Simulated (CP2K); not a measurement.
# GeNH4Cl (SMILES [NH2][GeH2][Cl]): PM3

What is the energy difference between two shapes of GeNH4Cl at PM3? 

Program for the calculation: CP2K 2026.2.

1 further run of the same task is left out (set aside as unsound or not needed).

### 1 The system as given

GeNH4Cl: 7 atoms, total charge 0, spin state singlet. SMILES: `[NH2][GeH2][Cl]`. The coordinates come from a PBE0-D4/def2-TZVP relaxation. This is one conformer, not always the lowest.

Bond lengths: N1–Ge2 1.818 Å, Ge2–Cl3 2.176 Å, N1–H4 1.010 Å, N1–H5 1.010 Å, Ge2–H6 1.530 Å, Ge2–H7 1.530 Å. Angles: N1–Ge2–Cl3 112.8°, N1–Ge2–H6 108.7°, N1–Ge2–H7 108.7°, Cl3–Ge2–H6 105.8°, Cl3–Ge2–H7 105.8°, Ge2–N1–H4 115.0°, Ge2–N1–H5 115.0°, H6–Ge2–H7 115.1°, H4–N1–H5 109.1°.

### 2 The energy at PM3

File qs.inp:

```
&GLOBAL
   PROJECT qs
   RUN_TYPE ENERGY
   PRINT_LEVEL MEDIUM
&END GLOBAL

&FORCE_EVAL
   METHOD Quickstep
   &DFT
      &QS
         METHOD PM3
         EPS_DEFAULT 1.0E-10
         &SE
            &COULOMB
               CUTOFF [angstrom] 50
               RC_RANGE [angstrom] 0
            &END COULOMB
            &EXCHANGE
               CUTOFF [angstrom] 50
               RC_RANGE [angstrom] 0
            &END EXCHANGE
         &END SE
      &END QS
      ! no periodic images
      &POISSON
         PERIODIC NONE
         POISSON_SOLVER ANALYTIC
      &END POISSON
      &SCF
         SCF_GUESS ATOMIC
         EPS_SCF 1.0E-07
         MAX_SCF 100
         &DIAGONALIZATION
            ALGORITHM STANDARD
         &END DIAGONALIZATION
         &MIXING
            METHOD DIRECT_P_MIXING
            ALPHA 0.4
         &END MIXING
      &END SCF
      ! extra output
      &PRINT
         &MOMENTS
            PERIODIC F
            REFERENCE COM
            MAX_MOMENT 1
         &END MOMENTS
         &MO ON
            ENERGIES T
            OCCUPATION_NUMBERS T
            NDIGITS 6
            &EACH
               QS_SCF 0
            &END EACH
            ADD_LAST NUMERIC
         &END MO
         &HIRSHFELD OFF
         &END HIRSHFELD
      &END PRINT
   &END DFT
   ! structure
   &SUBSYS
      ! vacuum box
      &CELL
         ABC 19.6 18.9 19.2
         PERIODIC NONE
      &END CELL
      &COORD
         N     -0.792900     0.515500    -0.722700
         Ge     0.579900     0.003300     0.353200
         Cl     0.394500    -2.054600     1.034500
         H     -1.700900     0.526800    -0.279600
         H     -0.858900     0.014700    -1.597700
         H      0.559300     0.864900     1.617200
         H      1.880200     0.061300    -0.450600
      &END COORD
      &TOPOLOGY
         &CENTER_COORDINATES
         &END CENTER_COORDINATES
      &END TOPOLOGY
   &END SUBSYS
&END FORCE_EVAL
```

Started as:

```console
$ OMP_NUM_THREADS=1 cp2k.psmp -i qs.inp > qs.out 2>&1
```

What it wrote:

```text
CP2K| version string:                                       CP2K version 2026.2
 CP2K| Input file name                                                    qs.inp

 GLOBAL| Basis set file name                                           BASIS_SET
 GLOBAL| Potential file name                                           POTENTIAL
 GLOBAL| Coordinate file name                                      __STD_INPUT__
 GLOBAL| Method name                                                        CP2K
 GLOBAL| Project name                                                         qs
 GLOBAL| Run type                                                         ENERGY
 GLOBAL| FFT library                                                       FFTW3
 GLOBAL| Diagonalization library                                       ScaLAPACK
 GLOBAL| Global print level                                               MEDIUM
 GLOBAL| Total number of message passing processes                             1
 GLOBAL| Number of threads for this process                                    1
 GLOBAL| CPU model name                                                  UNKNOWN

 CELL| Volume [angstrom^3]:                                          7112.448000
 CELL| Vector a [angstrom]:      19.600     0.000     0.000   |a| =    19.600000
 CELL| Vector b [angstrom]:       0.000    18.900     0.000   |b| =    18.900000
 CELL| Vector c [angstrom]:       0.000     0.000    19.200   |c| =    19.200000
 CELL| Angle (b,c), alpha [degree]:                                    90.000000
 CELL| Angle (a,c), beta  [degree]:                                    90.000000
 CELL| Angle (a,b), gamma [degree]:                                    90.000000
 CELL| Numerically orthorhombic:                                             YES
 CELL| Periodicity                                                          NONE

 GENERATE|  Preliminary Number of Bonds generated:                             0
 GENERATE|  Achieved consistency in connectivity generation.

                                   2008 - 2015

 SEMIEMPIRICAL|                             Coulomb Integral cutoff/taper values
 SEMIEMPIRICAL| Cutoff [a.u.]                                             94.486
 SEMIEMPIRICAL| Taper  [a.u.]                                             94.486
 SEMIEMPIRICAL| Range  [a.u.]                                              0.000

 SEMIEMPIRICAL|                            Exchange Integral cutoff/taper values
 SEMIEMPIRICAL| Cutoff [a.u.]                                             94.486
 SEMIEMPIRICAL| Taper  [a.u.]                                             94.486
 SEMIEMPIRICAL| Range  [a.u.]                                              0.000

 ATOMIC KIND INFORMATION

  1. Atomic kind: N                                     Number of atoms:       1

     Orbital Basis Set                                           Nitrogen_STO-6G

       Number of orbital shell sets:                                           2
       Number of orbital shells:                                               2
       Number of primitive Cartesian functions:                               12
       Number of Cartesian basis functions:                                    4
       Number of spherical basis functions:                                    4
       Norm type:                                                              2

     AE Potential information for                                       Nitrogen
       Gaussian exponent of the core charge distribution:               3.555556
       Electronic configuration (s p d ...):                       2   3   0   0

  2. Atomic kind: Ge                                    Number of atoms:       1

     Orbital Basis Set                                          Germanium_STO-6G

       Number of orbital shell sets:                                           2
       Number of orbital shells:                                               2
       Number of primitive Cartesian functions:                               12
       Number of Cartesian basis functions:                                    4
       Number of spherical basis functions:                                    4
       Norm type:                                                              2

     AE Potential information for                                      Germanium
       Gaussian exponent of the core charge distribution:               1.343725
       Electronic configuration (s p d ...):                       2   2   0   0

  3. Atomic kind: Cl                                    Number of atoms:       1

     Orbital Basis Set                                           Chlorine_STO-6G

       Number of orbital shell sets:                                           2
       Number of orbital shells:                                               2
       Number of primitive Cartesian functions:                               12
       Number of Cartesian basis functions:                                    4
       Number of spherical basis functions:                                    4
       Norm type:                                                              2

     AE Potential information for                                       Chlorine
       Gaussian exponent of the core charge distribution:               2.040608
       Electronic configuration (s p d ...):                       2   5   0   0

  4. Atomic kind: H                                     Number of atoms:       4

     Orbital Basis Set                                           Hydrogen_STO-6G

       Number of orbital shell sets:                                           1
       Number of orbital shells:                                               1
       Number of primitive Cartesian functions:                                6
       Number of Cartesian basis functions:                                    1
       Number of spherical basis functions:                                    1
       Norm type:                                                              2

     AE Potential information for                                       Hydrogen
       Gaussian exponent of the core charge distribution:              12.500000
       Electronic configuration (s p d ...):                       1   0   0   0

 MOLECULE KIND INFORMATION

 All atoms are their own molecule, skipping detailed information

 TOTAL NUMBERS AND MAXIMUM NUMBERS

  Total number of            - Atomic kinds:                                   4
                             - Atoms:                                          7
                             - Shell sets:                                    10
                             - Shells:                                        10
                             - Primitive Cartesian functions:                 60
                             - Cartesian basis functions:                     16
                             - Spherical basis functions:                     16

  Maximum angular momentum of the orbital basis functions:                     1

 MODULE QUICKSTEP: ATOMIC COORDINATES IN ANGSTROM

   Atom Kind Element         X             Y             Z       Z(eff)     Mass
      1    1 N     7      8.917450     10.560350      8.867550   5.0000  14.0067
      2    2 Ge   32     10.290250     10.048150      9.943450   4.0000  72.6400
      3    3 Cl   17     10.104850      7.990250     10.624750   7.0000  35.4530
      4    4 H     1      8.009450     10.571650      9.310650   1.0000   1.0079
      5    4 H     1      8.851450     10.059550      7.992550   1.0000   1.0079
      6    4 H     1     10.269650     10.909750     11.207450   1.0000   1.0079
      7    4 H     1     11.590550     10.106150      9.139650   1.0000   1.0079

 SCF PARAMETERS         Density guess:                                    ATOMIC
                        --------------------------------------------------------
                        max_scf:                                             100
                        max_scf_history:                                       0
                        max_diis:                                              4
                        --------------------------------------------------------
                        eps_scf:                                        1.00E-07
                        eps_scf_history:                                0.00E+00
                        eps_diis:                                       1.00E-01
                        eps_eigval:                                     1.00E-05
                        --------------------------------------------------------
                        level_shift [a.u.]:                             0.000000
                        --------------------------------------------------------
                        Mixing method:                           DIRECT_P_MIXING
                        --------------------------------------------------------
                        No outer SCF

 PW_GRID| Information for grid number                                          1
 PW_GRID| Cutoff [a.u.]                                                      1.0
 PW_GRID| spherical cutoff:                                                   NO
 PW_GRID|   Bounds   1             -9       8                Points:          18
 PW_GRID|   Bounds   2             -9       8                Points:          18
 PW_GRID|   Bounds   3             -9       8                Points:          18
 PW_GRID| Volume element (a.u.^3)   8.230         Volume (a.u.^3)     47997.1788
 PW_GRID| Grid span                                                    FULLSPACE

 POISSON| Solver                                                        ANALYTIC
 POISSON| Periodicity                                                       NONE

 Extrapolation method: initial_guess

 Number of electrons:                                                         20
 Number of occupied orbitals:                                                 10
 Number of molecular orbitals:                                                10

 Number of orbital functions:                                                 16
 Number of independent orbital functions:                                     16

 SCF WAVEFUNCTION OPTIMIZATION

  Step     Update method      Time    Convergence         Total energy    Change
  ------------------------------------------------------------------------------
     1 P_Mix/Diag. 0.40E+00    0.0     0.79661647       -19.6354839773 -1.96E+01
     2 P_Mix/Diag. 0.40E+00    0.0     0.47066402       -20.7896959294 -1.15E+00
     3 P_Mix/Diag. 0.40E+00    0.0     0.27988946       -21.6284689953 -8.39E-01
     4 P_Mix/Diag. 0.40E+00    0.0     0.19161728       -22.1895010497 -5.61E-01
     5 P_Mix/Diag. 0.40E+00    0.0     0.13265007       -22.5484766627 -3.59E-01
     6 P_Mix/Diag. 0.40E+00    0.0     0.09166563       -22.7726163417 -2.24E-01
     7 DIIS/Diag.  0.61E-02    0.0     0.13781663       -22.9106354960 -1.38E-01
     8 P_Mix/Diag. 0.40E+00    0.0     0.00369247       -23.1253122435 -2.15E-01
     9 DIIS/Diag.  0.33E-03    0.0     0.00318650       -23.1253192303 -6.99E-06
    10 DIIS/Diag.  0.36E-03    0.0     0.00158922       -23.1253350705 -1.58E-05
    11 DIIS/Diag.  0.73E-03    0.0     0.00200752       -23.1253330264  2.04E-06
    12 DIIS/Diag.  0.75E-03    0.0     0.00049973       -23.1253319362  1.09E-06
    13 DIIS/Diag.  0.80E-03    0.0     0.00281229       -23.1253322752 -3.39E-07
    14 DIIS/Diag.  0.20E-03    0.0     0.00118047       -23.1253373816 -5.11E-06
    15 DIIS/Diag.  0.48E-04    0.0     0.00031002       -23.1253378876 -5.06E-07
    16 DIIS/Diag.  0.19E-04    0.0     0.00005648       -23.1253379266 -3.90E-08
    17 DIIS/Diag.  0.56E-05    0.0     0.00002138       -23.1253379305 -3.93E-09
    18 DIIS/Diag.  0.15E-05    0.0     0.00000523       -23.1253379307 -2.12E-10
    19 DIIS/Diag.  0.82E-06    0.0     0.00000279       -23.1253379307 -4.44E-11
    20 DIIS/Diag.  0.40E-06    0.0     0.00000073       -23.1253379307 -7.57E-12
    21 DIIS/Diag.  0.34E-06    0.0     0.00000145       -23.1253379307 -6.18E-13
    22 DIIS/Diag.  0.93E-07    0.0     0.00000024       -23.1253379307 -1.04E-12
    23 DIIS/Diag.  0.51E-07    0.0     0.00000053       -23.1253379307 -9.95E-14
    24 DIIS/Diag.  0.14E-06    0.0     0.00000025       -23.1253379307  1.71E-13
    25 DIIS/Diag.  0.91E-07    0.0     0.00000022       -23.1253379307 -1.10E-13
    26 DIIS/Diag.  0.54E-07    0.0     0.00000003       -23.1253379307 -6.75E-14

  *** SCF run converged in    26 steps ***

  Core-core repulsion energy [eV]:                            795.98093824967191
  Core Hamiltonian energy [eV]:                              -952.96799713964799
  Two-electron integral energy [eV]:                         -944.57077671228194
  Electronic energy [eV]:                                   -1425.25338549578896

  Total energy [eV]:                                         -629.27244724611694

  Atomic reference energy [eV]:                               628.19338931533025
  Heat of formation [kcal/mol]:                               -24.88366899782540

 MO| EIGENVALUES AND OCCUPATION NUMBERS
 MO|
 MO|  Index      Eigenvalue [a.u.]        Eigenvalue [eV]             Occupation
 MO|      1              -2.007573             -54.628841               2.000000
 MO|      2              -1.035076             -28.165849               2.000000
 MO|      3              -0.596044             -16.219176               2.000000
 MO|      4              -0.576495             -15.687215               2.000000
 MO|      5              -0.501233             -13.639246               2.000000
 MO|      6              -0.467432             -12.719480               2.000000
 MO|      7              -0.464892             -12.650351               2.000000
 MO|      8              -0.391602             -10.656040               2.000000
 MO|      9              -0.384080             -10.451342               2.000000
 MO|     10              -0.362847              -9.873563               2.000000
 MO| Sum:                                                              20.000000
 MO| E(Fermi):           -0.362847 a.u.         -9.873563 eV

 POPULATION ANALYSIS

  # Atom   Element   Kind        Atomic population                    Net charge
       1      N         1                 5.153631                     -0.153631
       2      Ge        2                 3.485734                      0.514266
       3      Cl        3                 7.319032                     -0.319032
       4      H         4                 0.949548                      0.050452
       5      H         4                 0.949556                      0.050444
       6      H         4                 1.071238                     -0.071238
       7      H         4                 1.071260                     -0.071260
 # Total charge                          20.000000                     -0.000000

 SE_DIPOLE| Dipole type                                             non-periodic
 SE_DIPOLE| Moment [a.u.]           0.18884108      -0.70470447       0.39449143
 SE_DIPOLE| Moment [Debye]          0.47998611      -1.79117993       1.00269710
 SE_DIPOLE| Derivative [a.u.]       0.00000000       0.00000000       0.00000000

 ENERGY| Total FORCE_EVAL ( QS ) energy [hartree]            -23.125337930746230

 MEMORY| Estimated peak process memory [MiB]                                 138

 -------------------------------------------------------------------------------
 ----                             MULTIGRID INFO                            ----
 -------------------------------------------------------------------------------
 total grid count     :          1806              cutoff [a.u.]            1.00

 -------------------------------------------------------------------------------
 -                                                                             -
 -                                T I M I N G                                  -
 -                                                                             -
 -------------------------------------------------------------------------------
 SUBROUTINE                       CALLS  ASD         SELF TIME        TOTAL TIME
                                MAXIMUM       AVERAGE  MAXIMUM  AVERAGE  MAXIMUM
 CP2K                                 1  1.0    0.002    0.002    0.029    0.029
 qs_energies                          1  2.0    0.000    0.000    0.023    0.023
 scf_env_do_scf                       1  3.0    0.000    0.000    0.022    0.022
 scf_env_do_scf_inner_loop           26  4.0    0.001    0.001    0.022    0.022
 qs_scf_new_mos                      26  5.0    0.000    0.000    0.014    0.014
 calculate_dm_sparse                 26  6.0    0.000    0.000    0.008    0.008
 cp_dbcsr_plus_fm_fm_t               26  7.0    0.000    0.000    0.008    0.008
 dbcsr_multiply_generic              26  8.0    0.001    0.001    0.007    0.007
 qs_ks_update_qs_env                 26  5.0    0.000    0.000    0.005    0.005
 rebuild_ks_matrix                   26  6.0    0.000    0.000    0.005    0.005
 build_se_fock_matrix                26  7.0    0.000    0.000    0.005    0.005
 build_fock_matrix_coulomb           26  8.0    0.001    0.001    0.004    0.004
 qs_init_subsys                       1  2.0    0.000    0.000    0.003    0.003
 make_m2s                            52  9.0    0.000    0.000    0.003    0.003
 qs_diis_b_step                      25  6.0    0.000    0.000    0.002    0.002
 -------------------------------------------------------------------------------

 -------------------------------------------------------------------------------
```

Run time: 0.22 s. Hardware: 1 thread of Arm Neoverse V2, shared host.

(Continued in part 2 of 2.)
